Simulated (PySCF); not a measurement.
# C₄H₅N₃: a tour of settings, part 2 of 2

PySCF 2.14.0. Atoms count from 0. Earlier steps stand in the parts before.

### 6 Indirect couplings: PBE0/SBKJC-VDZ

Job settings and geometry (Å):

```
{"job": {"kind": "j", "xc": "PBE0", "basis": "SBKJC-VDZ", "scf": {"conv": 0.01, "level_shift": 2.0, "max_cycle": 71}}, "charge": 0, "multiplicity": 1}
N     -1.860025     0.457410    -0.021712
C     -0.570260     0.052628     0.126331
C      0.517567     0.876860    -0.158226
C      1.782577     0.362460     0.080922
N      1.998683    -0.850395     0.559684
N      0.987505    -1.623847     0.830841
C     -0.243576    -1.221047     0.634498
H     -2.590356    -0.231414     0.025900
H     -2.048103     1.290986    -0.552058
H      0.375696     1.873506    -0.550782
H      2.670785     0.944478    -0.122525
H     -1.019294    -1.932311     0.885819
```

Level: PBE0/SBKJC-VDZ indirect spin-spin coupling, non-relativistic, gas phase.

Log:

```text
final grid: 104672 points
cycle   1  E = -54.7298207071  dE = -3.183e+00  |g| = 1.055e+00  |ddm| = 8.702e+00
cycle   2  E = -54.9944825055  dE = -2.647e-01  |g| = 4.843e-01  |ddm| = 1.478e+00
cycle   3  E = -55.0540536389  dE = -5.957e-02  |g| = 3.483e-01  |ddm| = 1.340e+00
cycle   4  E = -55.0865521185  dE = -3.250e-02  |g| = 2.553e-01  |ddm| = 1.133e+00
cycle   5  E = -55.1042347758  dE = -1.768e-02  |g| = 1.928e-01  |ddm| = 8.858e-01
cycle   6  E = -55.1143419549  dE = -1.011e-02  |g| = 1.463e-01  |ddm| = 6.590e-01
cycle   7  E = -55.1201118798  dE = -5.770e-03  |g| = 1.142e-01  |ddm| = 5.030e-01
cycle   8  E = -55.1235845302  dE = -3.473e-03  |g| = 9.011e-02  |ddm| = 3.810e-01
level shift removed, Fock matrix diagonalised once more
converged SCF energy = -55.1235845302

Indirect spin-spin couplings (Hz)
  i      j    bonds     total        FC       PSO       DSO        SD
  0 N    1 C    1      2.091     0.000     2.016    -0.097     0.172
  0 N    2 C    2     -0.166     0.000     0.259    -0.002    -0.423
  0 N    3 C    3      0.120    -0.000    -0.081     0.017     0.185
  0 N    4 N    4      0.378    -0.000     0.026    -0.007     0.358
  0 N    5 N    3      0.001     0.000     0.096    -0.006    -0.088
  0 N    6 C    2     -0.179    -0.000     0.156    -0.006    -0.330
  0 N    7 H    1     -2.513    -0.009    -1.899    -0.297    -0.308
  0 N    8 H    1     -2.529    -0.008    -1.918    -0.296    -0.307
  0 N    9 H    3      0.163     0.000     0.110     0.007     0.046
  0 N   11 H    3      0.086     0.000     0.046     0.002     0.039
  1 C    2 C    1     -4.936     0.000    -5.163     0.227         -
  1 C    3 C    2      0.291     0.000     0.266     0.025         -
  1 C    4 N    3     -1.546    -0.000    -0.379    -0.004    -1.163
  1 C    5 N    2     -0.127    -0.000    -0.374    -0.009     0.255
  1 C    6 C    1     -4.490     0.000    -4.730     0.239         -
  1 C    7 H    2     -1.029     0.002    -0.744    -0.287         -
  1 C    8 H    2     -1.043     0.002    -0.756    -0.289         -
  1 C    9 H    2     -1.149     0.003    -1.067    -0.085         -
  1 C   10 H    3     -0.177    -0.002     0.079    -0.254         -
  1 C   11 H    2     -0.895     0.002    -0.823    -0.073         -
  2 C    3 C    1     -5.418     0.000    -5.623     0.204         -
  2 C    4 N    2      0.552    -0.000    -0.001    -0.003     0.557
  2 C    5 N    3     -1.750    -0.000    -0.512    -0.000    -1.237
  2 C    6 C    2      0.610     0.000     0.590     0.020         -
  2 C    7 H    3     -0.487    -0.001    -0.120    -0.366         -
  2 C    8 H    3     -0.390    -0.000    -0.409     0.020         -
  2 C    9 H    1      1.168     0.029     0.365     0.775         -
  2 C   10 H    2     -1.058     0.004    -0.907    -0.154         -
  2 C   11 H    3     -0.117    -0.001     0.174    -0.290         -
  3 C    4 N    1      4.624     0.000     5.362    -0.096    -0.643
  3 C    5 N    2     -0.114    -0.000    -0.454     0.004     0.336
  3 C    6 C    3      0.760     0.000     0.758     0.002         -
  3 C    7 H    4     -0.167    -0.000     0.092    -0.259         -
  3 C    9 H    2     -1.284     0.004    -1.163    -0.126         -
  3 C   10 H    1      0.568     0.009    -0.205     0.764         -
  4 N    5 N    1     -4.491     0.000    -4.364     0.047    -0.175
  4 N    6 C    2      1.148    -0.000     0.505     0.004     0.638
  4 N    7 H    5      0.153    -0.000     0.027     0.085     0.041
  4 N    9 H    3      0.324     0.001     0.207     0.108     0.008
  4 N   10 H    2      1.471    -0.003     1.386     0.050     0.037
  4 N   11 H    3      0.618     0.001     0.452     0.136     0.030
  5 N    6 C    1      5.263     0.000     5.901    -0.099    -0.539
  5 N   10 H    3      0.421     0.001     0.272     0.139     0.011
  5 N   11 H    2      1.709    -0.003     1.624     0.046     0.041
  6 C    7 H    3     -0.284    -0.001    -0.338     0.055         -
  6 C    8 H    3     -0.422    -0.001    -0.074    -0.346         -
  6 C    9 H    3     -0.073    -0.002     0.201    -0.273         -
  6 C   10 H    4     -0.223     0.000     0.073    -0.296         -
  6 C   11 H    1      0.890     0.012     0.038     0.840         -
  7 H    8 H    2     -1.728    -0.134     2.114    -3.709         -
  7 H    9 H    4     -1.036    -0.033     0.430    -1.433         -
  7 H   10 H    5     -0.185     0.482     0.375    -1.042         -
  7 H   11 H    4      0.724     0.222    -0.473     0.974         -
  8 H    9 H    4      0.630     0.201    -0.462     0.890         -
  8 H   10 H    5     -0.468    -0.047     0.250    -0.671         -
  8 H   11 H    4     -1.193    -0.228     0.449    -1.414         -
  9 H   10 H    3      4.185     4.698    -0.102    -0.412         -
  9 H   11 H    4      1.132     1.930     0.458    -1.255         -
 10 H   11 H    5      0.216     1.113     0.373    -1.270         -
```

It took 4.6 s on 1 thread of Intel Xeon 6975P-C, shared host.

The run ended normally, but its values are not to be used for the molecule: the SCF threshold of 0.01 Eh is far too loose; the basis SBKJC-VDZ leaves the core to a potential or lacks core functions, which properties at the nuclei need. Its HOMO lies at -5.35 eV, against -5.93 eV in step 5 (PBE0/6-31G-J), a different level, so the two don't compare directly.

### 7 What came out

This closing draws on all 2 parts.

| quantity | value |
| --- | --- |
| ¹³C shifts against TMS (PBE0/pcSseg-1) | 153.7, 147.0, 142.3, 110.6 ppm |
| ¹H shifts against TMS (PBE0/pcSseg-1, means over atoms taken as alike) | 9.02, 8.90, 6.45, 3.58 ppm |
| ¹⁵N shifts against NH3 (PBE0/pcSseg-1) | 463.8, 421.6, 73.9 ppm |
| lowest singlet (PBE0/def2-SVPD) | 3.66 eV (338 nm), f = 0.003 |
| brightest single state of those computed | state 5, 5.89 eV, f = 0.107 |
| lowest triplet | 2.94 eV |
| largest coupling of the table (PBE0/6-31G-J) | ¹J(C,H) C3–H10, 187.7 Hz |
| property runs in this session | 5, of which 1 failed and 1 gave unsound results |

What this shows: Single values in the summary come from the first run of each kind that ended normally (PBE0/pcSseg-1; PBE0/def2-SVPD; PBE0/6-31G-J), which need not be the best level. At PBE0/pcSseg-1: Shielding is most anisotropic at N5 (span 877 ppm, paramagnetic term -518 ppm). NICS(1)zz of -24 ppm above the planar ring from C1 marks a diatropic (aromatic) ring current. The first singlet state (HOMO→LUMO 0.99) lies at 3.66 eV and is weak; of the 6 states computed, the strongest absorption comes from state 5 at 5.89 eV. The lowest triplet lies 0.73 eV below the lowest singlet (triplets in Tamm-Dancoff, singlets in full TDDFT). In the run at PBE0/6-31G-J, the largest coupling of the table is C3–H10, 187.7 Hz, of which the Fermi-contact term gives 186.8 Hz.
